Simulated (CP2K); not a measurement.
**SiPH4ClO2 (SMILES OP[SiH](O)Cl): AM1**

What is the vertical singlet–triplet gap of SiPH4ClO2 at AM1? Input form: an ASE script.

The calculation is run with CP2K 2026.2.

1 further run of the same task is left out (it didn't finish).

### 1 The system as given

The species is SiPH4ClO2 (9 atoms), meant as a singlet with charge 0. SMILES: `OP[SiH](O)Cl`. The coordinates come from a GFN2-xTB relaxation. This is one conformer, not always the lowest.

Bond lengths: O1–P2 1.666 Å, P2–Si3 2.256 Å, Si3–O4 1.624 Å, Si3–Cl5 2.009 Å, O1–H6 0.959 Å, P2–H7 1.405 Å, Si3–H8 1.464 Å, O4–H9 0.955 Å. Some angles: O1–P2–Si3 93.3°, P2–Si3–O4 107.5°, P2–Si3–Cl5 109.6°, O4–Si3–Cl5 105.4°, O1–P2–H7 97.8°, Si3–P2–H7 95.1°, P2–O1–H6 112.5°, P2–Si3–H8 116.2°, O4–Si3–H8 108.4°, Cl5–Si3–H8 109.2°.

### 2 Energy and forces at AM1

Contents of molecule.xyz:

```xyz
9

O      0.710890     1.675520     0.156660
P     -0.119660     0.928080    -1.078550
Si    -0.222590    -1.045650     0.009650
O     -0.908580    -0.770230     1.455590
Cl    -1.481410    -2.280190    -0.952340
H      0.679350     2.632270     0.093660
H      0.987340     0.576650    -1.868350
H      1.052230    -1.730970     0.227140
H     -0.697580     0.014530     1.956540
```

Contents of calc.py:

```python
import numpy as np
from ase.io import read
from ase.calculators.cp2k import CP2K

atoms = read("molecule.xyz")
atoms.set_cell([18.5, 20.9, 19.8])
atoms.center()
template = """
&FORCE_EVAL
  METHOD Quickstep
  &DFT
    &QS
      METHOD AM1
      EPS_DEFAULT 1.0E-10
      &SE
        &COULOMB
          CUTOFF [angstrom] 50
          RC_RANGE [angstrom] 0
        &END COULOMB
        &EXCHANGE
          CUTOFF [angstrom] 50
          RC_RANGE [angstrom] 0
        &END EXCHANGE
      &END SE
    &END QS
    # cluster boundary conditions
    &POISSON
      PERIODIC NONE
      POISSON_SOLVER ANALYTIC
    &END POISSON
    &SCF
      SCF_GUESS ATOMIC
      EPS_SCF 1.0E-06
      MAX_SCF 80
      &DIAGONALIZATION
        ALGORITHM STANDARD
      &END DIAGONALIZATION
      &MIXING
        METHOD DIRECT_P_MIXING
        ALPHA 0.4
      &END MIXING
    &END SCF
    # extra output
    &PRINT
      &MOMENTS
        PERIODIC F
        REFERENCE COM
        MAX_MOMENT 1
      &END MOMENTS
      &MO ON
        ENERGIES T
        OCCUPATION_NUMBERS T
        NDIGITS 6
        &EACH
          QS_SCF 0
        &END EACH
        ADD_LAST NUMERIC
      &END MO
      &HIRSHFELD OFF
      &END HIRSHFELD
    &END PRINT
  &END DFT
  &SUBSYS
  &END SUBSYS
&END FORCE_EVAL
"""
calculator = CP2K(command="cp2k.psmp -s", label="calc", inp=template, basis_set=None, basis_set_file=None, potential_file=None, pseudo_potential=None, xc=None, cutoff=None, max_scf=None, charge=None, uks=False,
            force_eval_method=None, print_level="LOW", poisson_solver=None, stress_tensor=False)
atoms.calc = calculator
e = atoms.get_potential_energy()
f = atoms.get_forces()
print(f"energy = {e:.6f} eV")
print("forces (eV/angstrom):")
for s, v in zip(atoms.get_chemical_symbols(), f):
    print(f"{s:2s} {v[0]:10.5f} {v[1]:10.5f} {v[2]:10.5f}")
```

Run with:

```sh
$ OMP_NUM_THREADS=1 python calc.py
```

Output:

```text
energy = -1283.332607 eV
forces (eV/angstrom):
O     0.18139   -0.56494    0.43689
P     1.45774    1.61591   -1.17931
Si    1.94024   -1.25107   -3.17476
O    -1.95620    0.71701    4.95887
Cl   -0.44995   -0.69220   -0.49464
H    -0.48413   -0.23519   -0.69362
H    -0.55730    0.33698    0.22838
H     0.05836    0.16116   -0.28795
H    -0.19015   -0.08766    0.20614
```

calc.out (excerpt; [...] marks lines left out):

```text
CP2K| version string:                                       CP2K version 2026.2
[...]
 GLOBAL| Method name                                                        CP2K
[...]
 GLOBAL| Run type                                                   ENERGY_FORCE
[...]
 *** WARNING in qs_kind_types.F:2264 :: Information provided in the input ***
 *** file regarding BASIS for KIND <O> will be ignored!                   ***
 *** WARNING in qs_kind_types.F:2264 :: Information provided in the input ***
 *** file regarding BASIS for KIND <P> will be ignored!                   ***
 *** WARNING in qs_kind_types.F:2264 :: Information provided in the input ***
 *** file regarding BASIS for KIND <Si> will be ignored!                  ***
 *** WARNING in qs_kind_types.F:2264 :: Information provided in the input ***
 *** file regarding BASIS for KIND <Cl> will be ignored!                  ***
 *** WARNING in qs_kind_types.F:2264 :: Information provided in the input ***
[... 54 lines left out ...]
  Step     Update method      Time    Convergence         Total energy    Change
[...]
  *** SCF run converged in    18 steps ***
[...]
 SE_DIPOLE| Moment [Debye]         -2.59651398      -0.89392531      -0.65009751
 SE_DIPOLE| Derivative [a.u.]       0.00000000       0.00000000       0.00000000
 ENERGY| Total FORCE_EVAL ( QS ) energy [hartree]            -47.161607589193054
[...]
```

Run time: 0.72 s. Hardware: 1 thread of Arm Neoverse V2, shared host.

### 3 The triplet at the same level

molecule.xyz is that of step 2.

Contents of run.py:

```python
import numpy as np
from ase.io import read
from ase.calculators.cp2k import CP2K

atoms = read("molecule.xyz")
atoms.set_cell([18.5, 20.9, 19.8])
atoms.center()
template = """
&FORCE_EVAL
  METHOD Quickstep
  &DFT
    MULTIPLICITY 3
    UKS T
    &QS
      METHOD AM1
      EPS_DEFAULT 1.0E-10
      &SE
        &COULOMB
          CUTOFF [angstrom] 50
          RC_RANGE [angstrom] 0
        &END COULOMB
        &EXCHANGE
          CUTOFF [angstrom] 50
          RC_RANGE [angstrom] 0
        &END EXCHANGE
      &END SE
    &END QS
    &POISSON
      PERIODIC NONE
      POISSON_SOLVER ANALYTIC
    &END POISSON
    ! self-consistent field
    &SCF
      SCF_GUESS ATOMIC
      EPS_SCF 1.0E-06
      MAX_SCF 80
      ADDED_MOS 2
      &DIAGONALIZATION
        ALGORITHM STANDARD
      &END DIAGONALIZATION
      &MIXING
        METHOD DIRECT_P_MIXING
        ALPHA 0.4
      &END MIXING
    &END SCF
    ! extra output
    &PRINT
      &MOMENTS
        PERIODIC F
        REFERENCE COM
        MAX_MOMENT 1
      &END MOMENTS
      &MO ON
        ENERGIES T
        OCCUPATION_NUMBERS T
        NDIGITS 6
        &EACH
          QS_SCF 0
        &END EACH
        ADD_LAST NUMERIC
      &END MO
      &HIRSHFELD OFF
      &END HIRSHFELD
    &END PRINT
  &END DFT
  ! atoms, cell and kinds
  &SUBSYS
  &END SUBSYS
&END FORCE_EVAL
"""
calc = CP2K(command="cp2k.psmp -s", label="molecule", inp=template, basis_set=None, basis_set_file=None, potential_file=None, pseudo_potential=None, xc=None, cutoff=None, max_scf=None, charge=None, uks=False,
            force_eval_method=None, print_level="LOW", poisson_solver=None, stress_tensor=False)
atoms.calc = calc
e = atoms.get_potential_energy()
f = atoms.get_forces()
print(f"energy = {e:.6f} eV")
print("forces (eV/angstrom):")
for s, v in zip(atoms.get_chemical_symbols(), f):
    print(f"{s:2s} {v[0]:10.5f} {v[1]:10.5f} {v[2]:10.5f}")
```

Run with:

```sh
$ OMP_NUM_THREADS=1 python run.py
```

Output:

```text
energy = -1281.120848 eV
forces (eV/angstrom):
O    -0.57421   -0.71926   -0.91444
P     2.41504    3.52107   -0.98450
Si    1.89211   -3.15349   -2.70654
O    -2.17426    0.88760    5.24458
Cl   -0.54278   -0.75181   -0.50487
H    -0.34821   -0.13424   -0.35094
H    -0.72240    0.40663    0.26534
H     0.17210    0.08804   -0.17623
H    -0.11739   -0.14454    0.12760
```

molecule.out (excerpt; [...] marks lines left out):

```text
CP2K| version string:                                       CP2K version 2026.2
[...]
 GLOBAL| Method name                                                        CP2K
[...]
 GLOBAL| Run type                                                   ENERGY_FORCE
[...]
 *** WARNING in qs_kind_types.F:2264 :: Information provided in the input ***
 *** file regarding BASIS for KIND <O> will be ignored!                   ***
 *** WARNING in qs_kind_types.F:2264 :: Information provided in the input ***
 *** file regarding BASIS for KIND <P> will be ignored!                   ***
 *** WARNING in qs_kind_types.F:2264 :: Information provided in the input ***
 *** file regarding BASIS for KIND <Si> will be ignored!                  ***
 *** WARNING in qs_kind_types.F:2264 :: Information provided in the input ***
 *** file regarding BASIS for KIND <Cl> will be ignored!                  ***
 *** WARNING in qs_kind_types.F:2264 :: Information provided in the input ***
[... 63 lines left out ...]
  Step     Update method      Time    Convergence         Total energy    Change
[...]
  *** SCF run converged in    34 steps ***
[...]
 SE_DIPOLE| Moment [Debye]         -2.24279505      -4.65081214       0.94515649
 SE_DIPOLE| Derivative [a.u.]       0.00000000       0.00000000       0.00000000
 ENERGY| Total FORCE_EVAL ( QS ) energy [hartree]            -47.080326917068852
[...]
```

Run time: 0.76 s. Hardware: 1 thread of Arm Neoverse V2, shared host.

### 4 Results

At AM1:

```
                                        quantity            value
                           singlet: total energy     -47.16161 Eh
                          singlet: dipole moment           2.82 D
                            singlet: HOMO energy         -9.95 eV
                      singlet: heat of formation  -149.3 kcal/mol
                           triplet: total energy     -47.08033 Eh
                          triplet: dipole moment           5.25 D
     triplet: HOMO energy (highest over α and β)         -7.87 eV
      triplet: LUMO energy (lowest over α and β)         -3.45 eV
                      triplet: heat of formation   -98.3 kcal/mol
vertical energy of the triplet above the singlet         2.212 eV
```

What this shows: At this shape the triplet lies 2.21 eV (51 kcal/mol) above the singlet.
